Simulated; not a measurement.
# CaB2C6: a trial structure relaxed, part 3 of 3

Aim: relax CaB2C6 from this start, Ti6Si2B type (P-62m, No. 189), and see where it ends.

DFT PBE, scalar-relativistic, plane waves, PAW. Earlier steps stand in the parts before.

**4. Relaxing cell and atoms**

input.yaml reads:

```yaml
crystal:
  lattice:
    - [6.1029226236, 0.0, 0.0]
    - [-3.0514613118, 5.2852860293, 0.0]
    - [0.0, 0.0, 2.5722369773]
  atoms:
    - { symbol: Ca, position: [0.0, 0.0, 0.0] }
    - { symbol: B, position: [0.3333333333, 0.6666666667, 0.5] }
    - { symbol: B, position: [0.6666666667, 0.3333333333, 0.5] }
    - { symbol: C, position: [0.6250850443, 0.0, 0.0] }
    - { symbol: C, position: [0.3749149557, 0.3749149557, 0.0] }
    - { symbol: C, position: [0.0, 0.6250850443, 0.0] }
    - { symbol: C, position: [0.5107455876, 0.0, 0.5] }
    - { symbol: C, position: [0.4892544124, 0.4892544124, 0.5] }
    - { symbol: C, position: [0.0, 0.5107455876, 0.5] }
basis:
  ecutwfc: 420
kpoints:
  mp_grid: { grid: [6, 6, 14] }
hamiltonian:
  xc: pbe
scf:
  occupations: { method: gaussian, width: 0.1 }
output:
  forces: true
  stress: true
  eigenvalues: true
  write_density: true
  write_potential: true
  elf: true
  volumetric_format: npy
relax:
  adjacent_minimum: "off"
  f_tol: 0.01
  max_steps: 80
  cell: { stress_tol: 0.05 }
```

The run is started by

```bash
$ dft run input.yaml --threads 1 --pin off --max-ram 2560MiB --backend cpu --events-out ev --progress --plain --runs-dir out
```

Standard output:

```text
Warning: RAYON_NUM_THREADS=1 ignored (pool sized by the plan → 1); use --threads N
Engine: dft, aarch64-unknown-linux-gnu
Pseudopotentials: kind: paw
Pseudopotential: Ca, paw, valence charge 10, recommended cutoff 420 eV (normal), Ca.paw
Pseudopotential: B, paw, valence charge 3, recommended cutoff 420 eV (normal), B.paw
Pseudopotential: C, paw, valence charge 4, recommended cutoff 420 eV (normal), C.paw
Functional definition: PBE
  parameter kappa = 0.804
  parameter beta = 0.06672455060314922
  exchange = pbe_x(kappa = kappa, mu = beta*pi^2/3)
  correlation = pbe_c(beta = beta)
Crystal: 9 atoms, lattice volume = 82.969 Å³
Basis set: ecut = 420 eV, 1635 PW (Γ), exchange–correlation on 90×90×36 points (8 copies of the dense FFT grid, shifted against one another)
Bands: 29, of which v1, the nominal top of the filled ones, is band 20 counted from 1 (19 counted from 0)
Symmetry: 12 space group operations
Space group: P-62m (ITA 189), of the structure as read, at distance tolerance 4.4e-5 Å
k-points: 56 of 504 (time reversal used)
Non-local potential: Ca, projectors of the file, l = 0: 3, l = 1: 2, l = 2: 2
Non-local potential: B, projectors of the file, l = 0: 2, l = 1: 2, l = 2: 1
Non-local potential: C, projectors of the file, l = 0: 2, l = 1: 2, l = 2: 1
PAW form: soft (Blöchl's): semilocal exchange-correlation on the pseudo side does not see the compensation charge
PAW one-centre angular grid: Ca, 110 points (default); XC on 64 Gauss nodes
PAW one-centre angular grid: B, 110 points (default); XC on 64 Gauss nodes
PAW one-centre angular grid: C, 110 points (default); XC on 64 Gauss nodes
Initial density: superposition of atomic densities (neutral atoms: chi_scale 0, normalization atom), corrected by the library's trained network
Initial wavefunctions: pseudopotential atomic-orbital guess
Functional: x = pbe(κ = 0.804, μ = 0.2195149727645171), c = pbe(β = 0.06672455060314922)
SCF iter   1: F=—  HF=-3621.608568 eV  |F-HF|=—  |Δ(HF+E_count)|=         —  Δρ=1.15e-2  dr2=1.28e-1  ethr=1.77e-3  ⟨swp⟩=8.0  Hψ=8534  notcnv=0  defer=12
preconditioner: auto → Kerker (q_TF=auto, 2.416 Å⁻¹)  [metal: Δε(μ)=0.019 eV  Ē_g=13.012 eV  σ=0.100 eV  W_gap=0.11  n_scr=18 (ndim 8)  ℏωp=25.1 eV  f_vac=0.000  D(μ)=2.21/eV (n_scr^D=12)]
SCF iter   2: F=—  HF=-3621.594016 eV  |F-HF|=—  |Δ(HF+E_count)|=   1.46e-2  Δρ=6.43e-3  dr2=4.59e-2  ethr=3.20e-4  ⟨swp⟩=1.0  Hψ=2072  notcnv=0  defer=22
SCF iter   3: F=—  HF=-3621.586180 eV  |F-HF|=—  |Δ(HF+E_count)|=   7.84e-3  Δρ=1.25e-3  dr2=3.80e-3  ethr=1.15e-4  ⟨swp⟩=2.2  Hψ=1981  notcnv=0  defer=22
SCF iter   4: F=—  HF=-3621.585742 eV  |F-HF|=—  |Δ(HF+E_count)|=   4.38e-4  Δρ=4.58e-4  dr2=2.31e-4  ethr=9.51e-6  ⟨swp⟩=2.1  Hψ=2312  notcnv=0  defer=22
SCF iter   5: F=—  HF=-3621.585764 eV  |F-HF|=—  |Δ(HF+E_count)|=   2.17e-5  Δρ=7.51e-5  dr2=5.32e-6  ethr=5.77e-7  ⟨swp⟩=2.0  Hψ=2506  notcnv=0  defer=22
SCF iter   6: F=—  HF=-3621.585450 eV  |F-HF|=—  |Δ(HF+E_count)|=   3.14e-4  Δρ=1.84e-5  dr2=2.42e-7  ethr=1.33e-8  ⟨swp⟩=2.0  Hψ=2653  notcnv=0  defer=71
SCF iter   7: F=-3621.585450 eV  HF=-3621.585450 eV  |F-HF|=6.70e-9  |Δ(HF+E_count)|=   2.55e-7  Δρ=4.08e-6  dr2=1.44e-8  ethr=2.50e-10  ⟨swp⟩=14.7  Hψ=12232  notcnv=0
SCF 1 converged in 7 iterations: F = -3621.585450 eV  dr2 = 1.44e-8
relax step   1: F+E_penalty+E_count = -3621.58545035 eV  Δ(F+E_penalty+E_count) = +0.000e0 eV  max|allowed force component| = 1.002e-1 eV/Å  Δτ_max = 0.0000 Å  P = -0.199 GPa  Ω = 82.969 Å³  (7 SCF iters, dr2 threshold 1.00e-7 eV, accepted)
Crystal: 9 atoms, lattice volume = 82.810 Å³
Basis set: ecut = 420 eV, 1611 PW (Γ), exchange–correlation on 90×90×36 points (8 copies of the dense FFT grid, shifted against one another)
Initial density: handed on by an earlier stage of this run
Initial wavefunctions: those handed on with the density
iter 1 solved again at ethr=3.38e-6 eV; its pass at ethr=3.10e-3 eV (dr2=1.35e-3 eV) is discarded
SCF iter   1: F=—  HF=-3621.602392 eV  |F-HF|=—  |Δ(HF+E_count)|=         —  Δρ=1.95e-3  dr2=1.55e-3  ethr=3.38e-6  ⟨swp⟩=2.8  Hψ=9157  notcnv=0
preconditioner: auto → Kerker (q_TF=auto, 2.417 Å⁻¹)  [metal: Δε(μ)=0.035 eV  Ē_g=13.004 eV  σ=0.100 eV  W_gap=0.19  n_scr=18 (ndim 8)  ℏωp=25.2 eV  f_vac=0.000  D(μ)=1.99/eV (n_scr^D=12)]
SCF iter   2: F=—  HF=-3621.602103 eV  |F-HF|=—  |Δ(HF+E_count)|=   2.89e-4  Δρ=1.09e-3  dr2=5.23e-4  ethr=3.38e-6  ⟨swp⟩=1.0  Hψ=1624  notcnv=0
SCF iter   3: F=—  HF=-3621.601641 eV  |F-HF|=—  |Δ(HF+E_count)|=   4.62e-4  Δρ=8.67e-5  dr2=1.07e-5  ethr=1.31e-6  ⟨swp⟩=2.2  Hψ=2649  notcnv=0
SCF iter   4: F=—  HF=-3621.601640 eV  |F-HF|=—  |Δ(HF+E_count)|=   5.69e-7  Δρ=3.71e-5  dr2=2.24e-6  ethr=2.66e-8  ⟨swp⟩=1.7  Hψ=2009  notcnv=0
iter 5 did not close the SCF: its close was put off for the readings that it lacked (scf_convergence_deferred on its scf_iter line)
SCF iter   5: F=-3621.601640 eV  HF=-3621.601640 eV  |F-HF|=3.49e-8  |Δ(HF+E_count)|=   1.47e-7  Δρ=8.54e-6  dr2=1.20e-7  ethr=5.60e-9  ⟨swp⟩=2.3  Hψ=2610  notcnv=0
SCF iter   6: F=-3621.601640 eV  HF=-3621.601640 eV  |F-HF|=8.78e-10  |Δ(HF+E_count)|=   1.08e-8  Δρ=2.44e-6  dr2=5.53e-9  ethr=3.01e-10  ⟨swp⟩=7.2  Hψ=10288  notcnv=0
SCF 2 converged in 6 iterations: F = -3621.601640 eV  dr2 = 5.53e-9
relax step   2: F+E_penalty+E_count = -3621.60164006 eV  Δ(F+E_penalty+E_count) = -1.619e-2 eV  max|allowed force component| = 9.461e-3 eV/Å  Δτ_max = 0.0034 Å  P = -0.416 GPa  Ω = 82.810 Å³  energy of the carried Pulay correction = +4.340e-4 eV  (6 SCF iters, dr2 threshold 9.00e-7 eV, accepted)
Crystal: 9 atoms, lattice volume = 82.223 Å³
Basis set: ecut = 420 eV, 1587 PW (Γ), exchange–correlation on 90×90×36 points (8 copies of the dense FFT grid, shifted against one another)
iter 1 solved again at ethr=5.71e-6 eV; its pass at ethr=3.10e-3 eV (dr2=2.28e-3 eV) is discarded
SCF iter   1: F=—  HF=-3621.607314 eV  |F-HF|=—  |Δ(HF+E_count)|=         —  Δρ=1.87e-3  dr2=2.23e-3  ethr=5.71e-6  ⟨swp⟩=2.0  Hψ=8257  notcnv=0
preconditioner: auto → Kerker (q_TF=auto, 2.420 Å⁻¹)  [metal: Δε(μ)=0.056 eV  Ē_g=13.047 eV  σ=0.100 eV  W_gap=0.30  n_scr=18 (ndim 8)  ℏωp=25.2 eV  f_vac=0.000  D(μ)=1.80/eV (n_scr^D=6)]
SCF iter   2: F=—  HF=-3621.606902 eV  |F-HF|=—  |Δ(HF+E_count)|=   4.12e-4  Δρ=9.49e-4  dr2=5.48e-4  ethr=5.57e-6  ⟨swp⟩=1.0  Hψ=1624  notcnv=0
SCF iter   3: F=—  HF=-3621.606461 eV  |F-HF|=—  |Δ(HF+E_count)|=   4.41e-4  Δρ=1.42e-4  dr2=1.64e-5  ethr=1.37e-6  ⟨swp⟩=2.2  Hψ=2492  notcnv=0
SCF iter   4: F=—  HF=-3621.606461 eV  |F-HF|=—  |Δ(HF+E_count)|=   4.56e-7  Δρ=3.88e-5  dr2=1.36e-6  ethr=4.09e-8  ⟨swp⟩=2.6  Hψ=2551  notcnv=0
iter 5 did not close the SCF: its close was put off for the readings that it lacked (scf_convergence_deferred on its scf_iter line)
SCF iter   5: F=-3621.606462 eV  HF=-3621.606462 eV  |F-HF|=2.91e-8  |Δ(HF+E_count)|=   2.39e-7  Δρ=9.21e-6  dr2=9.53e-8  ethr=3.41e-9  ⟨swp⟩=2.6  Hψ=2495  notcnv=0
SCF iter   6: F=-3621.606462 eV  HF=-3621.606462 eV  |F-HF|=2.50e-9  |Δ(HF+E_count)|=   1.87e-9  Δρ=2.30e-6  dr2=6.29e-9  ethr=2.38e-10  ⟨swp⟩=6.7  Hψ=9857  notcnv=0
SCF 3 converged in 6 iterations: F = -3621.606462 eV  dr2 = 6.29e-9
relax step   3: F+E_penalty+E_count = -3621.60646163 eV  Δ(F+E_penalty+E_count) = -4.822e-3 eV  max|allowed force component| = 6.809e-2 eV/Å  Δτ_max = 0.0063 Å  P = +0.207 GPa  Ω = 82.223 Å³  energy of the carried Pulay correction = +2.045e-3 eV  (6 SCF iters, dr2 threshold 9.00e-7 eV, accepted)
[... 11 lines left out ...]
relax step   4: F+E_penalty+E_count = -3621.60666338 eV  Δ(F+E_penalty+E_count) = -2.017e-4 eV  max|allowed force component| = 7.545e-2 eV/Å  Δτ_max = 0.0075 Å  P = -0.045 GPa  Ω = 82.215 Å³  energy of the carried Pulay correction = +2.067e-3 eV  (6 SCF iters, dr2 threshold 2.90e-7 eV, accepted)
[... 12 lines left out ...]
relax step   5: F+E_penalty+E_count = -3621.60717666 eV  Δ(F+E_penalty+E_count) = -5.133e-4 eV  max|allowed force component| = 2.884e-2 eV/Å  Δτ_max = 0.0024 Å  P = +0.017 GPa  Ω = 82.154 Å³  energy of the carried Pulay correction = +2.233e-3 eV  (6 SCF iters, dr2 threshold 3.56e-7 eV, accepted)
[... 12 lines left out ...]
relax step   6: F+E_penalty+E_count = -3621.60737616 eV  Δ(F+E_penalty+E_count) = -1.995e-4 eV  max|allowed force component| = 1.288e-3 eV/Å  Δτ_max = 0.0014 Å  P = -0.002 GPa  Ω = 82.108 Å³  energy of the carried Pulay correction = +2.362e-3 eV  (6 SCF iters, dr2 threshold 5.20e-8 eV, accepted)
Initial wavefunctions: pseudopotential atomic-orbital guess (no wavefunctions were taken with the density)
iter 1 solved again at ethr=1.03e-6 eV; its pass at ethr=3.10e-3 eV (dr2=4.14e-4 eV) is discarded
SCF iter   1: F=—  HF=-3621.605384 eV  |F-HF|=—  |Δ(HF+E_count)|=         —  Δρ=7.93e-5  dr2=6.80e-7  ethr=1.03e-6  ⟨swp⟩=2.9  Hψ=12059  notcnv=0
eigensolver tolerance schedule: the retry pair's looser diagonalisation over-reported the residual by 606.83 of it (diagonalisation noise at 0.25 of the residual, at the tolerance the schedule requests for it); recorded, not acted on — ethr = c·dr2/N_el stays at c = 1.0e-1
preconditioner: auto → Kerker (q_TF=auto, 2.420 Å⁻¹)  [metal: Δε(μ)=0.047 eV  Ē_g=13.044 eV  σ=0.100 eV  W_gap=0.26  n_scr=18 (ndim 8)  ℏωp=25.3 eV  f_vac=0.000  D(μ)=1.79/eV (n_scr^D=6)]
SCF iter   2: F=—  HF=-3621.605068 eV  |F-HF|=—  |Δ(HF+E_count)|=   3.15e-4  Δρ=4.31e-5  dr2=2.02e-7  ethr=1.70e-9  ⟨swp⟩=2.8  Hψ=2992  notcnv=0
SCF iter   3: F=—  HF=-3621.605069 eV  |F-HF|=—  |Δ(HF+E_count)|=   8.17e-7  Δρ=3.47e-6  dr2=2.12e-9  ethr=5.05e-10  ⟨swp⟩=2.0  Hψ=2628  notcnv=0
SCF iter   4: F=—  HF=-3621.605069 eV  |F-HF|=—  |Δ(HF+E_count)|=   6.20e-9  Δρ=1.07e-6  dr2=3.03e-10  ethr=5.31e-12  ⟨swp⟩=2.0  Hψ=2714  notcnv=0
iter 5 did not close the SCF: its close was put off for the readings that it lacked (scf_convergence_deferred on its scf_iter line)
SCF iter   5: F=-3621.605069 eV  HF=-3621.605069 eV  |F-HF|=1.27e-11  |Δ(HF+E_count)|=  9.60e-10  Δρ=1.50e-7  dr2=1.20e-11  ethr=1.00e-12  ⟨swp⟩=2.5  Hψ=2716  notcnv=0
SCF iter   6: F=-3621.605069 eV  HF=-3621.605069 eV  |F-HF|=2.73e-12  |Δ(HF+E_count)|=  1.46e-11  Δρ=4.37e-8  dr2=1.04e-12  ethr=1.00e-12  ⟨swp⟩=4.6  Hψ=6770  notcnv=0
SCF 7 converged in 6 iterations: F = -3621.605069 eV  dr2 = 1.04e-12
relax step   7: F+E_penalty+E_count = -3621.60506900 eV  Δ(F+E_penalty+E_count) = +2.307e-3 eV  max|allowed force component| = 1.954e-3 eV/Å  Δτ_max = 0.0000 Å  P = -0.038 GPa  Ω = 82.108 Å³  stress off target by 4.07e-2 GPa  SCF on the basis re-selected at this cell (its energy is not comparable with the rows above)  (6 SCF iters)
basis re-selected at this cell: Δ(F+E_penalty+E_count) = +2.307e-3 eV, ΔP = -0.036 GPa vs the last step (what re-selecting the basis moved, of the pressure what is left beyond the Pulay correction that the steps carried, after the strain that the cell walked since its last selection, with what the two solves' SCF thresholds leave and, on support functions, any second-order correction that the steps lacked; it is no measure of the basis error at this ecutwfc). This SCF's stress stands 4.07e-2 GPa from its target on what of the cell is left free (relax.cell.stress_tol is 5.00e-2 GPa) and its largest allowed force component is 1.95e-3 eV/Å (relax.f_tol is 1.00e-2 eV/Å): within both
SCF converged after 6 iterations
Free energy (F): -3621.605069 eV
Harris-Foulkes:  -3621.605069 eV  (|F-HF|=2.73e-12)
Internal energy: -3621.596111 eV  (E = F + TS)
E sigma→0 (E₀):  -3621.600590 eV
Entropy (-TS):   -0.008958 eV (-0.995 meV/atom)
Fermi energy:    9.726651 eV
--- Per-component energies (eV) ---
  E_band       = -65.392353
  E_kinetic    = 904.289413
  E_local      = -1258.158613  (includes V_loc(G=0)·N_el)
  E_nonlocal   = 250.686963
  E_hartree    = 372.898157
  E_xc         = -486.577581
  E_vxc        = -600.750723  (∫ρ·V_xc dr)
  E_paw        = -1608.764585  (= ΣΔE_a)
  E_vpaw       = -107.255722  (= ΣTr[D̂ρ^β])
  E_aug_tail   = 0.000029  (compensation charges beyond the density's cutoff)
  E_ewald      = -1795.969894
  E_smearing   = -0.008958  (= −TS)
  E_closure    = 0.000000  (closes the sum)
  Σ components = -3621.605069   (vs F -3621.605069, Δ=0.00e0)
--- Forces (eV/Å), atoms counted from 1 ---
  atom   1  Ca     0.00000000     0.00000000     0.00000000
  atom   2  B     -0.00000000     0.00000000     0.00000000
  atom   3  B     -0.00000000    -0.00000000     0.00000000
  atom   4  C      0.00078123    -0.00000000     0.00000000
  atom   5  C     -0.00039062    -0.00067657     0.00000000
  atom   6  C     -0.00039062     0.00067657     0.00000000
  atom   7  C     -0.00195383     0.00000000     0.00000000
  atom   8  C      0.00097691     0.00169207     0.00000000
  atom   9  C      0.00097691    -0.00169207     0.00000000
  max |Σ_I F_I| component: 1.83e-16 eV/Å
--- Stress (GPa, compression-positive) ---
       -0.040667       0.000000       0.000000
        0.000000      -0.040667       0.000000
        0.000000       0.000000      -0.032537
  P = ⅓ Tr σ = -0.0380 GPa (-0.380 kbar)
--- Band table (eV; the first three rows and the last of 56) ---
  k-point 0: bands = ["-31.1874", "-12.1051", "-12.1051", "-11.4245", "-8.6487", "-7.0354", "-7.0354", "-2.2968", "1.0282", "1.0282", "3.8363", "3.8627", "4.2481", "4.2481", "4.4239", "4.4239", "7.7241", "9.2643", "9.2643", "9.7506", "10.5633", "11.9845", "11.9845", "13.5713", "13.8164", "13.8164", "14.5081", "14.7881", "16.2296"]
  k-point 1: bands = ["-31.1654", "-12.0862", "-12.0862", "-11.5570", "-8.5629", "-6.9572", "-6.9572", "-2.2038", "1.1133", "1.1133", "3.3775", "3.9654", "4.0422", "4.0422", "4.3233", "4.3233", "7.7769", "9.2910", "9.2910", "9.8632", "10.7884", "11.9842", "11.9842", "12.6381", "13.8283", "13.8283", "14.6996", "14.9538", "15.7820"]
  k-point 2: bands = ["-31.1032", "-12.0326", "-12.0326", "-11.9173", "-8.3070", "-6.7231", "-6.7231", "-1.9262", "1.3663", "1.3663", "2.3022", "3.0784", "3.0784", "4.1847", "4.5408", "4.5408", "7.8987", "9.3413", "9.3413", "10.0995", "10.9558", "11.4766", "11.7933", "11.7933", "13.8341", "13.8341", "14.7690", "14.8431", "14.8431"]
  k-point 55: bands = ["-30.7170", "-13.7953", "-11.7099", "-11.7099", "-4.4574", "-4.4574", "-3.6925", "-3.4349", "-3.4349", "-2.8117", "2.7118", "2.7118", "4.9218", "5.5739", "5.5739", "5.7471", "6.3215", "6.5264", "6.5264", "7.5679", "7.5679", "9.1184", "11.1083", "11.1083", "13.0766", "13.0766", "14.8747", "14.8747", "16.0433"]
--- Relaxed structure (6 steps of the walk, 6 accepted, 1 SCFs on fresh bases) ---
  F+E_penalty+E_count = -3621.60506900 eV   max|allowed force component| = 1.954e-3 eV/Å   (the final SCF, on the basis selected at the relaxed cell)
  cell:  # Å, volume = 82.1078 Å³
    - [6.045397984443515, 2.807165412456014e-36, 0.0]
    - [-3.0226989922217573, 5.235468230515326, 0.0]
    - [0.0, 0.0, 2.594201868919155]
  atoms:
    - { symbol: Ca, position: [4.524203240526426e-20, -1.7094662528952562e-20, 0.0] }
    - { symbol: B, position: [0.3333333333333333, 0.6666666666666667, 0.49999999999999994] }
    - { symbol: B, position: [0.6666666666666667, 0.33333333333333326, 0.49999999999999994] }
    - { symbol: C, position: [0.6229915103088992, -1.7094662528953143e-20, 0.0] }
    - { symbol: C, position: [0.3770084896911007, 0.3770084896911006, 0.0] }
    - { symbol: C, position: [0.0, 0.6229915103088992, 0.0] }
    - { symbol: C, position: [0.5087641315700795, -1.709466252895307e-20, 0.49999999999999994] }
    - { symbol: C, position: [0.49123586842992056, 0.4912358684299206, 0.49999999999999994] }
    - { symbol: C, position: [-1.1102230246251565e-16, 0.5087641315700793, 0.49999999999999994] }
```

Wall time 98 s (1 thread of Arm Neoverse V2, shared host); peak memory 0.38 GiB.

The steps of the relaxation:

```csv
step,E - E(step 1) (eV/cell),largest force component (eV/Å),pressure (GPa),volume (Å³)
1,0.0000,0.1002,-0.20,82.97
2,-0.0162,0.0095,-0.42,82.81
3,-0.0210,0.0681,0.21,82.22
4,-0.0212,0.0755,-0.04,82.22
5,-0.0217,0.0288,0.02,82.15
6,-0.0219,0.0013,0.00,82.11
7,-0.0196,0.0020,-0.04,82.11
```

Step 1 is the start. Step 7 repeats the geometry before it on a plane-wave basis chosen anew for that cell, so its energy need not be comparable with the rows above.

|  | before | after | change |
| --- | --- | --- | --- |
| a (Å) | 6.103 | 6.045 | -0.9 % |
| b (Å) | 6.103 | 6.045 | -0.9 % |
| c (Å) | 2.572 | 2.594 | +0.9 % |
| volume (Å³/atom) | 9.22 | 9.12 | -1.0 % |
| shortest distance (Å) | 1.463 | 1.469 | +0.4 % |
| space group (0.01 Å) | P-62m | P-62m | same |

The run keeps the 12 symmetry operations of the start, so it could not have lowered the symmetry.

Density in a lattice plane of the grid's cell (edges 6.05 and 6.05 Å, at 0.500 of the third edge), which holds B and C.

Values in e/Å³, 12 rows by 12 columns:
```
0.09 0.06 0.05 0.11 0.43 1.30 1.32 0.57 0.17 0.07 0.05 0.09
0.06 0.07 0.08 0.17 0.52 0.87 0.50 0.17 0.08 0.05 0.05 0.05
0.12 0.16 0.17 0.34 0.67 0.66 0.34 0.17 0.11 0.07 0.05 0.07
0.42 0.55 0.50 0.64 0.34 0.68 0.53 0.43 0.24 0.11 0.08 0.17
1.46 1.34 0.87 0.68 0.65 0.87 1.31 1.12 0.43 0.17 0.17 0.57
1.76 1.29 0.53 0.34 0.51 1.35 1.75 1.31 0.53 0.34 0.50 1.32
1.13 0.44 0.17 0.17 0.56 1.45 1.35 0.87 0.68 0.66 0.87 1.30
0.25 0.11 0.08 0.16 0.40 0.56 0.51 0.65 0.34 0.67 0.52 0.43
0.07 0.05 0.07 0.12 0.16 0.17 0.34 0.68 0.64 0.34 0.17 0.11
0.05 0.05 0.06 0.07 0.08 0.17 0.53 0.87 0.50 0.17 0.08 0.05
0.09 0.09 0.05 0.05 0.11 0.44 1.29 1.34 0.55 0.16 0.07 0.06
0.15 0.09 0.05 0.07 0.25 1.13 1.76 1.46 0.42 0.12 0.06 0.09
```
Columns run along the first of these edges and rows up along the second, over one cell in 12 and 12 even steps from the bottom left corner. Atoms in the plane (fractional): B at (0.33, 0.67), B at (0.67, 0.33), C at (0.51, 1.00), C at (0.49, 0.49), C at (1.00, 0.51).

ELF in the same plane.

Ten even steps from '0' (0.01) to '9' (0.88):
```
000001368984246421000000
000001379997653100000000
000001369998631000000000
000001379997421001000000
011112455555433333210000
233234420036777775310001
555567400279999987310013
656799513799989987310135
126999646887447996312454
038996445652038997445652
589863124541279985578864
998520124665689831589998
974100124555676200599999
641000122322453002677777
210000011112466544433333
000000000014799863110010
000000000147999742100000
000000002589987642100000
000000126898424642100000
000000258984015641000000
```
Columns run along the first of these edges and rows up along the second, over one cell in 24 and 20 even steps from the bottom left corner. Atoms in the plane (fractional): B at (0.33, 0.67), B at (0.67, 0.33), C at (0.51, 1.00), C at (0.49, 0.49), C at (1.00, 0.51).

Both are smooth fields of the valence electrons: close to the nuclei they are not physical.

Maxima of ELF outside the ion cores: 0.94 in the shell around C, 0.7 Å from C; 0.92 on the C–Ca line, 0.8 Å from C; 0.91 on the C–C line, 0.7 Å from C.

**5. Results**

This closing draws on all 3 parts. Changes of volume or cell count from the first structure of part 1.

Formation energies count from the elements, computed with the same settings in runs not shown here.

```
                          quantity                                                                       value
                              cell  a = 6.045 Å, b = 6.045 Å, c = 2.594 Å, α = 90.00°, β = 90.00°, γ = 120.00°
                       space group                                                             P-62m (No. 189)
                            volume                                                                9.12 Å³/atom
                   gap on the mesh                                                                none (metal)
formation energy from the elements                                                              +1.417 eV/atom
```

In words: The space group stayed P-62m, and from the first guess the volume went from 11.81 to 9.12 Å³/atom. The formation energy of +1.42 eV/atom is positive, so the elements lie lower than this structure; another structure of the compound can lie lower.
